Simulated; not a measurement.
# CdPS3: the cost of one run

Computed with an electronic-structure code (DFT PBE+D3(BJ), scalar-relativistic, plane waves, PAW, unless a step's input says otherwise).

1 further run of the same task is left out (set aside as unsound or not needed).

## 1. The structure to begin with

It takes space group C2/m (No. 12, monoclinic). Conventional cell: a = 6.198 Å, b = 10.740 Å, c = 6.813 Å, α = 90.00°, β = 107.36°, γ = 90.00°. Cd (site symmetry 2) has 6 S at 2.71 to 2.74 Å as nearest neighbours. P (site symmetry m) is surrounded by 3 S at 2.04 Å and 1 P at 2.25 Å. S (site symmetry 1) is surrounded by 1 P at 2.04 Å and 2 Cd at 2.72 to 2.74 Å. S (site symmetry m) has 1 P at 2.04 Å and 2 Cd at 2.71 Å as nearest neighbours.

Coordinates:

```
Cd P S
1.0
    -3.09876   -5.36975    0.00791
     2.01662    0.00000   -6.50725
     9.29629   -5.36975   -0.02373
Cd P S
4 4 12
Direct
  0.49787 0.00000 0.16596
  0.99787 0.00000 0.66596
  0.00213 0.00000 0.33404
  0.50213 0.00000 0.83404
  0.97203 0.82709 0.02797
  0.47203 0.82709 0.52797
  0.52797 0.17291 0.47203
  0.02797 0.17291 0.97203
  0.11523 0.73659 0.20000
  0.61523 0.73659 0.70000
  0.85761 0.26341 0.45762
  0.35761 0.26341 0.95762
  0.88355 0.25808 0.11645
  0.38355 0.25808 0.61645
  0.61645 0.74192 0.38355
  0.11645 0.74192 0.88355
  0.38477 0.26341 0.30000
  0.88477 0.26341 0.80000
  0.64239 0.73659 0.04238
  0.14239 0.73659 0.54238
```

It goes back to an entry of the Materials Project, which need not be the stable form.

It is built from the cell relaxed beforehand with the same method (21.64 Å³/atom).

## 2. The undisturbed cell

input.yaml

```yaml
crystal:
  lattice:
    - [-3.0987619654, -5.369752123, 0.0079105452]
    - [2.0166213847, 0.0, -6.5072546879]
    - [9.2962858963, -5.369752123, -0.0237316357]
  atoms:
    - { symbol: Cd, position: [0.4978652667, 1.0, 0.1659550889] }
    - { symbol: Cd, position: [0.9978652667, 1.0, 0.6659550889] }
    - { symbol: Cd, position: [0.0021347333, 1.0, 0.3340449111] }
    - { symbol: Cd, position: [0.5021347333, 1.0, 0.8340449111] }
    - { symbol: P, position: [0.9720307715, 0.8270920075, 0.0279692285] }
    - { symbol: P, position: [0.4720307715, 0.8270920075, 0.5279692285] }
    - { symbol: P, position: [0.5279692285, 0.1729079925, 0.4720307715] }
    - { symbol: P, position: [0.0279692285, 0.1729079925, 0.9720307715] }
    - { symbol: S, position: [0.11523336, 0.7365885896, 0.1999962637] }
    - { symbol: S, position: [0.61523336, 0.7365885896, 0.6999962637] }
    - { symbol: S, position: [0.8576110755, 0.2634114104, 0.4576185481] }
    - { symbol: S, position: [0.3576110755, 0.2634114104, 0.9576185481] }
    - { symbol: S, position: [0.8835542912, 0.2580815476, 0.1164457088] }
    - { symbol: S, position: [0.3835542912, 0.2580815476, 0.6164457088] }
    - { symbol: S, position: [0.6164457088, 0.7419184524, 0.3835542912] }
    - { symbol: S, position: [0.1164457088, 0.7419184524, 0.8835542912] }
    - { symbol: S, position: [0.38476664, 0.2634114104, 0.3000037363] }
    - { symbol: S, position: [0.88476664, 0.2634114104, 0.8000037363] }
    - { symbol: S, position: [0.6423889245, 0.7365885896, 0.0423814519] }
    - { symbol: S, position: [0.1423889245, 0.7365885896, 0.5423814519] }
basis:
  ecutwfc: 420
kpoints:
  mp_grid: { grid: [5, 4, 3] }
hamiltonian:
  xc: pbe
  dispersion: d3bj
scf:
  occupations: { method: gaussian, width: 0.05 }
output:
  forces: true
  stress: true
  eigenvalues: true
```

The run is started by

```bash
dft run input.yaml --threads 2 --pin off --max-ram 5120MiB --backend cpu --events-out ev --progress --plain --runs-dir out
```

What time and memory should one allow on 2 threads of Arm Neoverse V2, shared host?

About 35 s, with a peak of 1.4 GiB.
